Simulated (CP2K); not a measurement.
**SiHBrO (SMILES O[Si]Br): PM6**

Aim: the energy change on altering one bond length of SiHBrO at PM6, from 2 runs. 

The calculation is run with CP2K 2026.2.

7 further runs of the same task are left out: 2 that didn't finish, 5 set aside as unsound or not needed.

## Step 1: The structure to begin with

SiHBrO has 4 atoms, charge 0, and is taken as a singlet. SMILES: `O[Si]Br`. The coordinates come from a PBE0-D4/def2-TZVP relaxation.

Bond lengths: O1–Si2 1.636 Å, Si2–Br3 2.289 Å, O1–H4 0.963 Å. Angles: O1–Si2–Br3 101.2°, Si2–O1–H4 120.7°.

## Step 2: The energy at PM6

qs.inp

```
&GLOBAL
  PROJECT_NAME qs
  RUN_TYPE ENERGY
  PRINT_LEVEL MEDIUM
&END
&FORCE_EVAL
  METHOD QS
  &DFT
    &QS
      METHOD PM6
      EPS_DEFAULT 1.0E-10
      &SE
        &COULOMB
          CUTOFF [angstrom] 50
          RC_RANGE [angstrom] 0
        &END
        &EXCHANGE
          CUTOFF [angstrom] 50
          RC_RANGE [angstrom] 0
        &END
      &END
    &END
    &POISSON
      PERIODIC NONE
      POISSON_SOLVER ANALYTIC
    &END
    &SCF
      SCF_GUESS ATOMIC
      EPS_SCF 1.0E-07
      MAX_SCF 100
      ADDED_MOS 2
      &DIAGONALIZATION
        ALGORITHM STANDARD
      &END
      &MIXING
        METHOD DIRECT_P_MIXING
        ALPHA 0.4
      &END
    &END
    &PRINT
      &MOMENTS
        PERIODIC F
        REFERENCE COM
        MAX_MOMENT 1
      &END
      &MO ON
        ENERGIES T
        OCCUPATION_NUMBERS T
        NDIGITS 6
        &EACH
          QS_SCF 0
        &END
        ADD_LAST NUMERIC
      &END
      &HIRSHFELD OFF
      &END
    &END
  &END
  &SUBSYS
    &CELL
      ABC 18.6 17.8 17.5
      PERIODIC NONE
    &END
    &COORD
      O      8.011100     9.265200     8.348300
      Si     8.305800     8.000500     9.342600
      Br    10.588900     8.074900     9.494400
      H      8.734900     9.799500     8.005600
    &END
  &END
&END
```

On the command line:

```console
$ OMP_NUM_THREADS=1 cp2k.psmp -i qs.inp -o qs.out
```

What it wrote:

```text
CP2K| version string:                                       CP2K version 2026.2
[...]
 GLOBAL| Method name                                                        CP2K
[...]
 GLOBAL| Run type                                                         ENERGY
[...]
                             - Atoms:                                          4
[...]
                             - Spherical basis functions:                     23
[...]
 Number of electrons:                                                         18
[...]
     1 P_Mix/Diag. 0.40E+00    0.0     0.94941859       -19.6848851574 -1.97E+01
[...]
    21 DIIS/Diag.  0.49E-07    0.0     0.00000004       -22.2881707895 -8.17E-14
  *** SCF run converged in    21 steps ***
  Core-core repulsion energy [eV]:                            560.44967688258464
  Core Hamiltonian energy [eV]:                              -990.90404299085174
  Two-electron integral energy [eV]:                         -352.07520940935410
  Electronic energy [eV]:                                   -1166.94164769552867
  Total energy [eV]:                                         -606.49197081294426
  Atomic reference energy [eV]:                               604.46522030143706
  Heat of formation [kcal/mol]:                               -46.73798081697769
[...]
 SE_DIPOLE| Moment [Debye]          0.91793699      -0.01857846       0.09848010
 SE_DIPOLE| Derivative [a.u.]       0.00000000       0.00000000       0.00000000
 ENERGY| Total FORCE_EVAL ( QS ) energy [hartree]            -22.288170789477007
[...]
```

Wall time 0.46 s (1 thread of Arm Neoverse N1, shared host); peak memory 0.14 GiB.

## Step 3: The distorted shape, same level

mol.inp

```
&GLOBAL
    PROJECT_NAME mol
    RUN_TYPE ENERGY
    PRINT_LEVEL MEDIUM
&END GLOBAL
&FORCE_EVAL
    METHOD QUICKSTEP
    &DFT
        &QS
            METHOD PM6
            EPS_DEFAULT 1.0E-10
            &SE
                &COULOMB
                    CUTOFF [angstrom] 50
                    RC_RANGE [angstrom] 0
                &END COULOMB
                &EXCHANGE
                    CUTOFF [angstrom] 50
                    RC_RANGE [angstrom] 0
                &END EXCHANGE
            &END SE
        &END QS
        ! no periodic images
        &POISSON
            PERIODIC NONE
            POISSON_SOLVER ANALYTIC
        &END POISSON
        &SCF
            SCF_GUESS ATOMIC
            EPS_SCF 1.0E-07
            MAX_SCF 100
            ADDED_MOS 2
            &DIAGONALIZATION
                ALGORITHM STANDARD
            &END DIAGONALIZATION
            &MIXING
                METHOD DIRECT_P_MIXING
                ALPHA 0.4
            &END MIXING
        &END SCF
        &PRINT
            &MOMENTS
                PERIODIC F
                REFERENCE COM
                MAX_MOMENT 1
            &END MOMENTS
            &MO ON
                ENERGIES T
                OCCUPATION_NUMBERS T
                NDIGITS 6
                &EACH
                    QS_SCF 0
                &END EACH
                ADD_LAST NUMERIC
            &END MO
            &HIRSHFELD OFF
            &END HIRSHFELD
        &END PRINT
    &END DFT
    ! structure
    &SUBSYS
        &CELL
            ABC 18.6 18.1 17.7
            PERIODIC NONE
        &END CELL
        &COORD
            O      8.011100     9.254919     8.551104
            Si     8.305800     7.990219     9.545404
            Br    10.588900     8.064619     9.697204
            H      9.169156    10.109781     8.002796
        &END COORD
    &END SUBSYS
&END FORCE_EVAL
```

On the command line:

```console
$ OMP_NUM_THREADS=1 cp2k.psmp -i mol.inp > mol.out 2>&1
```

What it wrote:

```text
CP2K| version string:                                       CP2K version 2026.2
[...]
 GLOBAL| Method name                                                        CP2K
[...]
 GLOBAL| Run type                                                         ENERGY
[...]
                             - Atoms:                                          4
[...]
                             - Spherical basis functions:                     23
[...]
 Number of electrons:                                                         18
[...]
     1 P_Mix/Diag. 0.40E+00    0.0     0.95970684       -19.9197021984 -1.99E+01
[...]
    19 DIIS/Diag.  0.60E-07    0.0     0.00000007       -22.1985761389 -2.03E-13
  *** SCF run converged in    19 steps ***
  Core-core repulsion energy [eV]:                            538.32608423971840
  Core Hamiltonian energy [eV]:                              -990.02404116227865
  Two-electron integral energy [eV]:                         -304.71203892609412
  Electronic energy [eV]:                                   -1142.38006062532554
  Total energy [eV]:                                         -604.05397638560726
  Atomic reference energy [eV]:                               604.46522030143706
  Heat of formation [kcal/mol]:                                 9.48351074294883
[...]
 SE_DIPOLE| Moment [Debye]         -0.07821908      -1.27043003       0.96527968
 SE_DIPOLE| Derivative [a.u.]       0.00000000       0.00000000       0.00000000
 ENERGY| Total FORCE_EVAL ( QS ) energy [hartree]            -22.198576138937042
[...]
```

It took 0.47 s on 1 thread of Arm Neoverse N1, shared host; peak memory 0.14 GiB.

## Step 4: Outcome

At PM6:

| quantity | value |
| --- | --- |
| first shape: total energy | -22.28817 Eh |
| first shape: dipole moment | 0.92 D |
| first shape: HOMO energy | -8.47 eV |
| first shape: LUMO energy | -1.30 eV |
| first shape: HOMO–LUMO gap | 7.17 eV |
| first shape: heat of formation | -46.7 kcal/mol |
| distorted shape: total energy | -22.19858 Eh |
| distorted shape: dipole moment | 1.60 D |
| distorted shape: HOMO energy | -8.13 eV |
| distorted shape: LUMO energy | -1.03 eV |
| distorted shape: HOMO–LUMO gap | 7.11 eV |
| distorted shape: heat of formation | 9.5 kcal/mol |
| energy change with the O1–H4 bond stretched from 0.963 to 1.540 Å | 2.438 eV |

**Reading.** One bond (distorted shape) is far stretched, which a spin-restricted single reference describes badly. With the O1–H4 bond stretched from 0.963 to 1.540 Å the energy rises by 2.44 eV (235 kJ/mol). The first shape isn't relaxed at this level, so the change isn't measured from a minimum. A restricted reference can't describe the breaking bond well at this length.
